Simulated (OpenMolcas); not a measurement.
# InH5O (SMILES [OH2+][InH3-]), step by step, part 2 of 2

OpenMolcas 26.06.

**5. A geometry optimisation at CASSCF(4,4)/ANO-RCC-VDZ (DKH2, RICD fitting, 4 states averaged, root 2) (run 12)**

Input file struct.xyz:

```xyz
7

O     -0.097180    -1.330080    -0.034000
In     0.218900     1.058640    -0.166100
H      0.237480    -1.714090     0.784830
H     -1.020570    -1.591320    -0.128460
H     -0.535990     1.244210    -1.672700
H     -0.710690     1.302250     1.245770
H      1.908050     1.030400    -0.029340
```

Input file step12.input:

```
&gateway
  coord = struct.xyz
  basis = ANO-RCC-VDZ
  group = NoSym
  ricd
>>> COPY $CurrDir/step2.RasOrb $Project.RasOrb
>>> EXPORT MOLCAS_MAXITER=40
>>> Do While

&seward

&rasscf
  fileorb = $Project.RasOrb
  spin = 1
  nactel = 4 0 0
  inactive = 29
  ras2 = 4
  ciroot = 4 4 1
  rlxroot = 2
  orblisting = Nothing

&slapaf
>>> EndDo
```

Launch:

```sh
$ export MOLCAS_MEM=1860
$ pymolcas step12.input > step12.log
```

The log of the run:

```text
--- Start Module: gateway ---

                                              &GATEWAY

                       available to each process: 1.9 GB of memory, 1 thread

++    Symmetry information:
      ---------------------

                    Character Table for C1

                             E
                    a        1  x, y, xy, Rz, z, xz, Ry, yz, Rx, I
--

++    Basis set information:
      ----------------------

      Basis set label: O.ANO-RCC...3S2P.

      Electronic valence basis set:
      ------------------
      Associated Effective Charge   8.000000 au
      Associated Actual Charge      8.000000 au
      Nuclear Model: Point charge

      Shell  nPrim  nBasis  Cartesian Spherical Contaminant
         s      14       3        X
         p       9       2        X

      Basis set label: IN.ANO-RCC...6S5P2D.

      Electronic valence basis set:
      ------------------
      Associated Effective Charge  49.000000 au
      Associated Actual Charge     49.000000 au
      Nuclear Model: Point charge

      Shell  nPrim  nBasis  Cartesian Spherical Contaminant
         s      22       6        X
         p      19       5        X
         d      13       2                 X

      Basis set label: H.ANO-RCC...2S.

      Electronic valence basis set:
      ------------------
      Associated Effective Charge   1.000000 au
      Associated Actual Charge      1.000000 au
      Nuclear Model: Point charge

      Shell  nPrim  nBasis  Cartesian Spherical Contaminant
         s       8       2        X
--

++    Molecular structure info:
      -------------------------

                    ************************************************
                    **** Cartesian Coordinates / bohr, angstrom ****
                    ************************************************

     Center  Label                x              y              z                     x              y              z
        1      O1              -0.183644      -2.513487      -0.064251             -0.097180      -1.330080      -0.034000
        2      IN2              0.413661       2.000540      -0.313884              0.218900       1.058640      -0.166100
        3      H3               0.448772      -3.239161       1.483114              0.237480      -1.714090       0.784830
        4      H4              -1.928598      -3.007159      -0.242754             -1.020570      -1.591320      -0.128460
        5      H5              -1.012874       2.351216      -3.160945             -0.535990       1.244210      -1.672700
        6      H6              -1.343009       2.460896       2.354164             -0.710690       1.302250       1.245770
        7      H7               3.605692       1.947174      -0.055445              1.908050       1.030400      -0.029340

                    ***************************************
                    *    InterNuclear Distances / bohr    *
                    ***************************************

               1 O1            2 IN2           3 H3            4 H4            5 H5            6 H6
    1 O1       0.000000
    2 IN2      4.560211        0.000000
    3 H3       1.822331        5.539394        0.000000
    4 H4       1.822208        5.528859        2.946919        0.000000
    5 H5       5.826017        3.203707        7.413232        6.169811        0.000000
    6 H6       5.651313        3.227429        6.038200        6.081655        5.526070        0.000000
    7 H7       5.852917        3.202921        6.263495        7.430267        5.580191        5.528089

               7 H7
    7 H7       0.000000

                    *******************************************
                    *    InterNuclear Distances / angstrom    *
                    *******************************************

               1 O1            2 IN2           3 H3            4 H4            5 H5            6 H6
    1 O1       0.000000
    2 IN2      2.413160        0.000000
    3 H3       0.964336        2.931321        0.000000
    4 H4       0.964271        2.925746        1.559442        0.000000
    5 H5       3.082995        1.695328        3.922913        3.264923        0.000000
    6 H6       2.990546        1.707882        3.195278        3.218273        2.924270        0.000000
    7 H7       3.097230        1.694913        3.314499        3.931928        2.952910        2.925339

               7 H7
    7 H7       0.000000

                    **************************************
                    *    Valence Bond Angles / degree    *
                    **************************************
                          Atom centers                 Phi
                      3 H3       1 O1       4 H4       107.92
                      1 O1       3 H3       4 H4        36.04
                      1 O1       4 H4       3 H3        36.04
--

            Nuclear Potential Energy            164.18244325 au

--- Stop Module: gateway /rc=_RC_ALL_IS_WELL_ ---
--- Module gateway spent 4 seconds ---

>>> COPY step2.RasOrb step12.RasOrb

>>> EXPORT MOLCAS_MAXITER = 40

--- Start Module: seward ---

                                              &SEWARD

                       available to each process: 1.9 GB of memory, 1 thread

[... 55 lines left out ...]
      Nuclear repulsion energy =  164.18244325
[... 86 lines left out ...]
      Note: transformation to natural orbitals
[... 7 lines left out ...]
      printout of CI-coefficients larger than  0.05 for root  2
[... 6 lines left out ...]
      energy=   -5954.572916
[... 5 lines left out ...]
      conf/sym  1111     Coeff  Weight
[... 12 lines left out ...]
      Natural orbitals and occupation numbers for root  4
[... 20 lines left out ...]
      Final state energy(ies):
[... 5 lines left out ...]
::    RASSCF root number  4 Total energy:  -5954.52184629
[... 125 lines left out ...]
      Dipole Moment (debye):
[... 191 lines left out ...]
      Dipole Moment (debye):
[... 71 lines left out ...]
      Natural orbitals for root   4 are written to the RASORB.4 file
[... 3 lines left out ...]
      Spin density orbitals for root   4 are written to the SPDORB.4 file
[... 65 lines left out ...]
     Convergence threshold=               1.0000E-04
[... 116 lines left out ...]
 Convergence criterion on gradient/para.<=: 3.0E-04
[... 36 lines left out ...]
Iter      Energy       Change     Norm      Max    Element    Max     Element     Final Energy Update Update   Index
[... 127 lines left out ...]
       +  Value      Threshold Converged? +  Value      Threshold Converged? +
[... 91 lines left out ...]
 Convergence not reached yet!
[... 156 lines left out ...]
Iter      Energy       Change     Norm      Max    Element    Max     Element     Final Energy Update Update   Index
[... 96 lines left out ...]
       +  Value      Threshold Converged? +  Value      Threshold Converged? +
[... 95 lines left out ...]
 Convergence not reached yet!
[... 157 lines left out ...]
Iter      Energy       Change     Norm      Max    Element    Max     Element     Final Energy Update Update   Index
[... 95 lines left out ...]
       +  Value      Threshold Converged? +  Value      Threshold Converged? +
[... 93 lines left out ...]
 Convergence not reached yet!
[... 157 lines left out ...]
Iter      Energy       Change     Norm      Max    Element    Max     Element     Final Energy Update Update   Index
[... 95 lines left out ...]
       +  Value      Threshold Converged? +  Value      Threshold Converged? +
[... 93 lines left out ...]
 Convergence not reached yet!
[... 157 lines left out ...]
Iter      Energy       Change     Norm      Max    Element    Max     Element     Final Energy Update Update   Index
[... 95 lines left out ...]
       +  Value      Threshold Converged? +  Value      Threshold Converged? +
[... 96 lines left out ...]
Iter      Energy       Change     Norm      Max    Element    Max     Element     Final Energy Update Update   Index
[... 95 lines left out ...]
       +  Value      Threshold Converged? +  Value      Threshold Converged? +
[... 93 lines left out ...]
 Convergence not reached yet!
[... 157 lines left out ...]
Iter      Energy       Change     Norm      Max    Element    Max     Element     Final Energy Update Update   Index
[... 95 lines left out ...]
       +  Value      Threshold Converged? +  Value      Threshold Converged? +
[... 93 lines left out ...]
 Convergence not reached yet!
[... 157 lines left out ...]
Iter      Energy       Change     Norm      Max    Element    Max     Element     Final Energy Update Update   Index
[... 95 lines left out ...]
       +  Value      Threshold Converged? +  Value      Threshold Converged? +
[... 93 lines left out ...]
 Convergence not reached yet!
[... 157 lines left out ...]
Iter      Energy       Change     Norm      Max    Element    Max     Element     Final Energy Update Update   Index
[... 95 lines left out ...]
       +  Value      Threshold Converged? +  Value      Threshold Converged? +
[... 93 lines left out ...]
 Convergence not reached yet!
[... 22 lines left out ...]
 *********************************************************
 * Nuclear coordinates for the next iteration / angstrom *
 *********************************************************
  ATOM              X               Y               Z
  O1              -0.107986       -1.481626       -0.032850
  IN2              0.719410        1.483082       -0.840380
  H3               0.255807       -1.812183        0.800510
  H4              -1.044072       -1.706943       -0.139219
  H5              -0.778797        1.030285       -1.596637
  H6              -0.906495        1.685369        1.537105
  H7               1.862132        0.802025        0.271471

--
--- Stop Module: slapaf /rc=_RC_CONTINUE_LOOP_ ---

>>> END DO

--- Start Module: seward ---
--- Stop Module: seward /rc=_RC_ALL_IS_WELL_ ---
--- Module seward spent 1 second ---

--- Start Module: rasscf ---
--- Stop Module: rasscf /rc=_RC_ALL_IS_WELL_ ---
           step12.RasOrb.3 step12.RasOrb.4 step12.rasscf.h5 step12.SpdOrb.1 step12.SpdOrb.2 step12.SpdOrb.3 step12.SpdOrb.4 xmldump
--- Module rasscf spent 2 seconds ---

--- Start Module: slapaf ---
--- Stop Module: slapaf /rc=_RC_INVOKED_OTHER_MODULE_ ---

--- Start Module: alaska ---
--- Stop Module: alaska /rc=_RC_INVOKED_OTHER_MODULE_ ---

--- Start Module: mclr ---

--- Stop Module: mclr /rc=_RC_ALL_IS_WELL_ ---

--- Start Module: alaska ---
--- Stop Module: alaska /rc=_RC_ALL_IS_WELL_ ---
--- Module alaska spent 1 second ---

>>> EXPORT MOLCAS_TRAP = UNKNOWN_VARIABLE

--- Start Module: slapaf ---

**********************************************************************************************************************
*                                    Energy Statistics for Geometry Optimization                                     *
**********************************************************************************************************************
                       Energy     Grad      Grad              Step                 Estimated   Geom       Hessian
Iter      Energy       Change     Norm      Max    Element    Max     Element     Final Energy Update Update   Index
  1  -5954.58816697  0.00000000 0.093538  0.036706 nrc005   0.078939  nrc008    -5954.59273730 RS-RFO  None      0
  2  -5954.59628138 -0.00811440 0.081134 -0.028726 nrc009  -0.187622* nrc009    -5954.60664160 RS-RFO  BFGS      0
  3  -5954.62100315 -0.02472177 0.079342  0.028488 nrc006   0.179425  nrc006    -5954.62560020 RS-RFO  BFGS      0
[... 36 lines of this table left out ...]
 40  -5954.71263080 -0.00028053 0.062067 -0.028697 nrc009   0.091794* nrc003    -5954.71345443 RS-RFO  BFGS      0

       +----------------------------------+----------------------------------+
       +    Cartesian Displacements       +    Gradient in internals         +
       +  Value      Threshold Converged? +  Value      Threshold Converged? +
 +-----+----------------------------------+----------------------------------+
 + RMS + 3.7547E-02  1.2000E-03     No    + 1.6026E-02  3.0000E-04     No    +
 +-----+----------------------------------+----------------------------------+
 + Max + 4.8361E-02  1.8000E-03     No    + 2.8697E-02  4.5000E-04     No    +
 +-----+----------------------------------+----------------------------------+

 No convergence after max iterations

*****************************************************************************************************************
*****************************************************************************************************************

++ Geometry section

********************************************************************************
  Geometrical information of the final structure
********************************************************************************

  NOTE: on convergence the final predicted structure will be printed here.
  This is not identical to the structure printed in the head of the output.

 *********************************************************
 * Nuclear coordinates of the final structure / bohr     *
 *********************************************************
  ATOM              X               Y               Z
  O1              -0.211031       -2.813916       -0.049378
  IN2              1.400246        2.802467       -1.620235
  H3               0.482081       -3.431937        1.538908
  H4              -2.004875       -3.239763       -0.253167
  H5              -1.463176        1.974936       -3.040043
  H6              -1.732451        3.157703        2.930353
  H7               3.529206        1.550528        0.493562

 *********************************************************
 * Nuclear coordinates of the final structure / angstrom *
 *********************************************************
  ATOM              X               Y               Z
  O1              -0.111673       -1.489060       -0.026130
  IN2              0.740978        1.483002       -0.857392
  H3               0.255106       -1.816103        0.814355
  H4              -1.060934       -1.714409       -0.133970
  H5              -0.774280        1.045091       -1.608721
  H6              -0.916774        1.670985        1.550676
  H7               1.867575        0.820504        0.261182

                    ***************************************
                    *    InterNuclear Distances / bohr    *
                    ***************************************

               1 O1            2 IN2           3 H3            4 H4            5 H5
    1 O1       0.000000
    2 IN2      6.050419        0.000000
    3 H3       1.839838        7.049184        0.000000
    4 H4       1.854927        7.069107        3.071387        0.000000
    5 H5       5.783170        3.301492        7.347455        5.937441        0.000000
    6 H6       6.844980        5.536049        7.089684        7.150985        6.092378
    7 H7       5.773432        3.250840        5.933184        7.357346        6.131099

               6 H6            7 H7
    6 H6       0.000000
    7 H7       6.017142        0.000000

                    *******************************************
                    *    InterNuclear Distances / angstrom    *
                    *******************************************

               1 O1            2 IN2           3 H3            4 H4            5 H5
    1 O1       0.000000
    2 IN2      3.201744        0.000000
    3 H3       0.973600        3.730268        0.000000
    4 H4       0.981585        3.740810        1.625308        0.000000
    5 H5       3.060322        1.747074        3.888106        3.141958        0.000000
    6 H6       3.622207        2.929551        3.751699        3.784138        3.223948
    7 H7       3.055169        1.720271        3.139706        3.893340        3.244438

               6 H6            7 H7
    6 H6       0.000000
    7 H7       3.184134        0.000000

                    **************************************
                    *    Valence Bond Angles / degree    *
                    **************************************
                          Atom centers                 Phi
                      3 H3       1 O1       4 H4       112.46
--
--- Stop Module: slapaf /rc=_RC_NOT_CONVERGED_ ---

.#######################.
.# Convergence problem #.
.#######################.

    Timing: Wall=253.34 User=217.90 System=34.37
```

Run time: 4.3 min. Hardware: 1 thread of Arm Neoverse V2, shared host; peak memory 0.33 GiB.

The iterations ended before the threshold was met.

**6. Overview of the runs**

```tsv
run	level	swaps	integral approximation	partner	energy (Eh)	dipole moment (D) of the reference	wall time
1	HF/ANO-RCC-MB (DKH2)	–	none	base	-5954.752979	3.85	3.6 s
2	CASSCF(4,4)/ANO-RCC-VDZ (DKH2, RICD fitting, 4 states averaged)	2	RICD	base	-5954.830223	4.05	15 s
3	CASPT2[IPEA 0](4,4)/ANO-RCC-VDZ (DKH2, RICD fitting, ipea shift 0 Eh, pt2 variant XMS, root 4, 4 states averaged)	0	RICD	base	-5954.733436	–	11 s
4	CASSCF(4,4)/ANO-RCC-VDZ (DKH2, RICD fitting)	0	RICD	base	-5954.873061	4.63	2 min
5	CASSCF(4,4)/ANO-RCC-VDZ (DKH2, RICD fitting, 4 states averaged)	0	RICD	base	-5954.830223	4.05	7.8 s
6	PC-NEVPT2(4,4)/ANO-RCC-VDZ (DKH2, RICD fitting, pt2 variant QD-PC-NEVPT2, 4 states averaged)	0	RICD	base	-5955.012535	4.05	7.8 s
7	CASSCF(4,4)/ANO-RCC-VDZ (DKH2, RICD fitting, root 4, 4 states averaged)	0	RICD	base	-5954.521846	–	9.9 s
8	CASPT2[IPEA 0](4,4)/ANO-RCC-VDZ (DKH2, RICD fitting, ipea shift 0 Eh, pt2 variant SS, 4 states averaged)	0	RICD	triplet	-5954.806477	4.63	11 s
9	CASPT2(4,4)/ANO-RCC-VDZ (DKH2, RICD fitting, ipea shift 0.25 Eh, pt2 variant XMS, real shift 0.2 Eh, 4 states averaged)	0	RICD	base	-5955.017763	4.05	8.1 s
10	CASPT2[IPEA 0.1](4,4)/ANO-RCC-VDZ (DKH2, RICD fitting, ipea shift 0.1 Eh, pt2 variant MS, 4 states averaged)	0	RICD	base	-5955.015277	4.05	8.4 s
11	RASPT2(4,6)/ANO-RCC-VDZ (DKH2, RICD fitting, ipea shift 0.25 Eh, pt2 variant SS, 4 states averaged)	0	RICD	base	not converged	–	28 s
12	CASSCF(4,4)/ANO-RCC-VDZ (DKH2, RICD fitting, 4 states averaged, root 2)	0	RICD	base	not converged	–	4.3 min
```

**7. Outcome**

The summary covers parts 1 to 2.

| quantity | value |
| --- | --- |
| run 10, CASPT2[IPEA 0.1](4,4)/ANO-RCC-VDZ: energy of the lowest of 4 roots | -5955.01528 Eh |
| run 10, CASPT2[IPEA 0.1](4,4)/ANO-RCC-VDZ: dipole moment (CASSCF density) | 4.05 D |
| run 10, CASPT2[IPEA 0.1](4,4)/ANO-RCC-VDZ: lowest excitation energy within this active space | 5.88 eV |

**Reading.** In run 1 the basis is minimal, so the values are rough. All runs together took 8.1 min, the longest 4.3 min. 2 of the 12 runs did not end normally.
